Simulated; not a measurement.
# ZrTiSe3: a trial structure relaxed, part 2 of 2

Aim: relax a trial structure of ZrTiSe3 and see where it ends.

DFT PBE, scalar-relativistic, plane waves, PAW. The steps go on from the part before.

## (4) Relaxation on the finer mesh

The end of the coarse run is made exact in the group found at a tolerance of 0.06 Å and reduced to its primitive cell.

input.yaml

```yaml
crystal:
  lattice:
    - [5.1713126299, 0.0, 0.0]
    - [0.0, 5.1713126299, 0.0]
    - [0.0, 0.0, 5.1713126299]
  atoms:
    - { symbol: Zr, position: [0.0, 0.0, 0.0] }
    - { symbol: Ti, position: [0.5, 0.5, 0.5], spin: 2.23 }
    - { symbol: Se, position: [0.0, 0.0, 0.5] }
    - { symbol: Se, position: [0.0, 0.5, 0.0] }
    - { symbol: Se, position: [0.5, 0.0, 0.0] }
basis:
  ecutwfc: 420
kpoints:
  mp_grid: { grid: [8, 8, 8] }
hamiltonian:
  xc: pbe
scf:
  occupations: { method: gaussian, width: 0.1 }
output:
  forces: true
  stress: true
  eigenvalues: true
  populations: true
  write_density: true
  write_potential: true
  elf: true
  volumetric_format: npy
magnetization:
  spin_polarized: true
relax:
  adjacent_minimum: "off"
  f_tol: 0.01
  max_steps: 80
  cell: { stress_tol: 0.05 }
```

Started as:

```console
$ dft run input.yaml --threads 1 --pin off --max-ram 2560MiB --backend cpu --events-out ev --progress --plain --runs-dir out
```

Output, cut to the lines that bear on the results:

```text
Warning: where an SCF of this run starts from atoms to list the orders of its open shells, Ti (site 1, from 0) starts with 2.00 μB on its 3d shell, in the place of the 2.23 μB that the deck gives it: its open shells can hold no more by Hund's first rule. To start from spheres of the given [...]
Warning: RAYON_NUM_THREADS=1 ignored (pool sized by the plan → 1); use --threads N
[...]
Pseudopotentials: kind: paw
Pseudopotential: Zr, paw, valence charge 12, recommended cutoff 420 eV (normal), Zr.paw
Pseudopotential: Ti, paw, valence charge 12, recommended cutoff 420 eV (normal), Ti.paw
Pseudopotential: Se, paw, valence charge 16, recommended cutoff 420 eV (normal), Se.paw
Functional definition: PBE
[...]
Crystal: 5 atoms, lattice volume = 138.294 Å³
Basis set: ecut = 420 eV, 2721 PW (Γ), exchange–correlation on 72×72×72 points (8 copies of the dense FFT grid, shifted against one another)
Bands: 45, of which v1, the nominal top of the filled ones, is band 36 counted from 1 (35 counted from 0)
Symmetry: 48 space group operations
[...]
  P = ⅓ Tr σ = -0.0490 GPa (-0.490 kbar)
--- Band table (eV; the first three rows and the last of 70) ---
[...]
--- Relaxed structure (2 steps of the walk, 2 accepted, 1 SCFs on fresh bases) ---
  F+E_penalty+E_count = -23092.22409362 eV   max|allowed force component| = 5.469e-30 eV/Å   (the final SCF, on the basis selected at the relaxed cell)
  cell:  # Å, volume = 138.7440 Å³
    - [5.1769199539889135, 3.611118645726067e-35, 1.6049416203226965e-35]
    - [3.611118645726067e-35, 5.1769199539889135, 0.0]
    - [0.0, 0.0, 5.1769199539889135]
  atoms:
    - { symbol: Zr, position: [-6.789010925691778e-37, -7.51640495344447e-38, 1.6487597962394322e-37] }
    - { symbol: Ti, position: [0.5, 0.5, 0.5] }
    - { symbol: Se, position: [-1.4547880555053814e-36, 2.1821820832580723e-38, 0.5] }
    - { symbol: Se, position: [-1.5517739258724062e-36, 0.5, 1.6487597962394322e-37] }
    - { symbol: Se, position: [0.5, 2.6428649675014492e-37, 1.1638304444043065e-37] }
--- Löwdin populations: 5 sites ---
  site symbol       q [e]    m [muB]
     0     Zr     11.4494     0.0544
     1     Ti     10.9615     2.2214
     2     Se     16.4701    -0.1082
     3     Se     16.4701    -0.1082
     4     Se     16.4701    -0.1082
  spilling = 0.002484 (of n_electrons = 72.000000)
```

Wall time 4.3 min (1 thread of Intel Xeon at 2.50GHz (Skylake/Cascade Lake), shared host); peak memory 0.69 GiB.

Step by step:

| step | energy from step 1 (eV/cell) | largest force component (eV/Å) | pressure (GPa) | volume (Å³) |
| --- | --- | --- | --- | --- |
| 1 | 0.0000 | 0.0000 | 0.14 | 138.29 |
| 2 | -0.0001 | 0.0000 | -0.05 | 138.74 |
| 3 | -0.0001 | 0.0000 | -0.05 | 138.74 |

Step 1 is the start. Step 3 repeats the geometry before it on a plane-wave basis chosen anew for that cell, so its energy need not be comparable with the rows above.

|  | before | after | change |
| --- | --- | --- | --- |
| a (Å) | 5.171 | 5.177 | +0.1 % |
| b (Å) | 5.171 | 5.177 | +0.1 % |
| c (Å) | 5.171 | 5.177 | +0.1 % |
| volume (Å³/atom) | 27.66 | 27.75 | +0.3 % |
| shortest distance (Å) | 2.586 | 2.588 | +0.1 % |
| space group (0.01 Å) | Pm-3m | Pm-3m | same |

The run keeps the 48 symmetry operations of the start, so it could not have lowered the symmetry.

By site:

```csv
atom,moment in the atom's sphere (μB),Löwdin electrons
Zr1,0.03,11.45
Ti2,2.05,10.96
Se3,-0.07,16.47
Se4,-0.07,16.47
Se5,-0.07,16.47
```

The Löwdin counts miss 0.18 of the 72 electrons, which the atomic orbitals do not span, so they are no charges.

Density in a lattice plane of the grid's cell (edges 5.18 and 5.18 Å, at 0.000 of the third edge), which holds Zr and Se.

Ten even steps from ' ' (0.02 e/Å³) to '@' (45.28 e/Å³):
```
                    ..--++--..                  
                      ......                    
                                                
                                                
                                                
                                                
                                                
....                                          ..
++--..                                      ..--
@@**::                                      ::**
++--..                                      ..--
....                                          ..
                                                
                                                
                                                
                                                
                                                
                      ......                    
                    ..--++--..                  
                    ::**@@**::                  
```
Columns run along the first of these edges and rows up along the second, over one cell in 24 and 20 even steps from the bottom left corner. Atoms in the plane (fractional): Zr at (1.00, 0.00), Se at (1.00, 0.50), Se at (0.50, 0.00).

ELF in the same plane.

Ten even steps from ' ' (0.00) to '@' (0.80):
```
--**@@@@**--++%%@@@@##==::==##@@@@%%++--**@@@@**
@@@@@@##==::==%%@@@@@@######@@@@@@%%==::==##@@@@
%%%%**--....--##@@@@@@@@@@@@@@@@@@##--....--**%%
==--::......::==##%%@@@@@@@@@@%%##==::......::--
++++====--::::::--++##%%%%%%##++--::::::--====++
@@@@%%%%##==::....::--==++==--::....::==##%%%%@@
@@@@@@@@@@##==::..  ....::....  ..::==##@@@@@@@@
##%%@@@@@@%%**--..              ..--**%%@@@@@@%%
--==##@@@@@@##++::              ::++##@@@@@@##==
..::++%%@@@@%%++--..          ..--++%%@@@@%%++::
--==##@@@@@@##++::              ::++##@@@@@@##==
##%%@@@@@@%%**--..              ..--**%%@@@@@@%%
@@@@@@@@@@##==::..  ....::....  ..::==##@@@@@@@@
@@@@%%%%##==::....::--==++==--::....::==##%%%%@@
++++====--::::::--++##%%%%%%##++--::::::--====++
==--::......::==##%%@@@@@@@@@@%%##==::......::--
%%%%**--....--##@@@@@@@@@@@@@@@@@@##--....--**%%
@@@@@@##==::==%%@@@@@@######@@@@@@%%==::==##@@@@
--**@@@@**--++%%@@@@##==::==##@@@@%%++--**@@@@**
  ::%%@@##--++%%@@@@**::..::**@@@@%%++--##@@%%::
```
Columns run along the first of these edges and rows up along the second, over one cell in 24 and 20 even steps from the bottom left corner. Atoms in the plane (fractional): Zr at (1.00, 0.00), Se at (1.00, 0.50), Se at (0.50, 0.00).

Both are smooth fields of the valence electrons: close to the nuclei they are not physical.

Spin density (up less down) in a lattice plane of the grid's cell (edges 5.18 and 5.18 Å, at 0.000 of the third edge), which holds Zr and Se.

Ten even steps from ' ' (-0.02 e/Å³) to '@' (0.03 e/Å³):
```
================------==++==------==============
==============----::..........::----============
============------::..      ..::------==========
============------::::......::::------==========
========--------------::::::--------------======
====------------------------------------------==
==----::----------------------------------::----
==--::....::------==============------::....::--
**==..    ..::----==============----::..    ..==
@@**::    ..::----==============----::..    ::**
**==..    ..::----==============----::..    ..==
==--::....::------==============------::....::--
==----::----------------------------------::----
====------------------------------------------==
========--------------::::::--------------======
============------::::......::::------==========
============------::..      ..::------==========
==============----::..........::----============
================------==++==------==============
==================--==##@@##==--================
```
Columns run along the first of these edges and rows up along the second, over one cell in 24 and 20 even steps from the bottom left corner. Atoms in the plane (fractional): Zr at (1.00, 0.00), Se at (1.00, 0.50), Se at (0.50, 0.00).

Outside the cores ELF peaks at 0.81 in the shell around Se, 0.8 Å from Se.

## (5) Summary of results

The summary covers parts 1 to 2. Changes of volume or cell count from the first structure of part 1.

| quantity | value |
| --- | --- |
| symmetry at the end (tolerance 0.05 Å) | space group Pm-3m (No. 221) |
| conventional cell | a = 5.177 Å, b = 5.177 Å, c = 5.177 Å, α = 90.00°, β = 90.00°, γ = 90.00° |
| volume | 27.75 Å³/atom |
| energy over the elements | -0.29 eV/atom |
| gap on the mesh | none (metal) |
| total moment | 1.97 μB/cell |

In words: The symmetry goes from space group Cmmm (No. 65) to space group Pm-3m (No. 221), and the volume per atom grows by 46.0 % from the first guess. A negative formation energy is needed for stability but isn't enough; other structures and compounds were not set against it here. No finished test with a distortion of lower symmetry is shown, so the end may be a saddle point. Other magnetic orders were not searched.
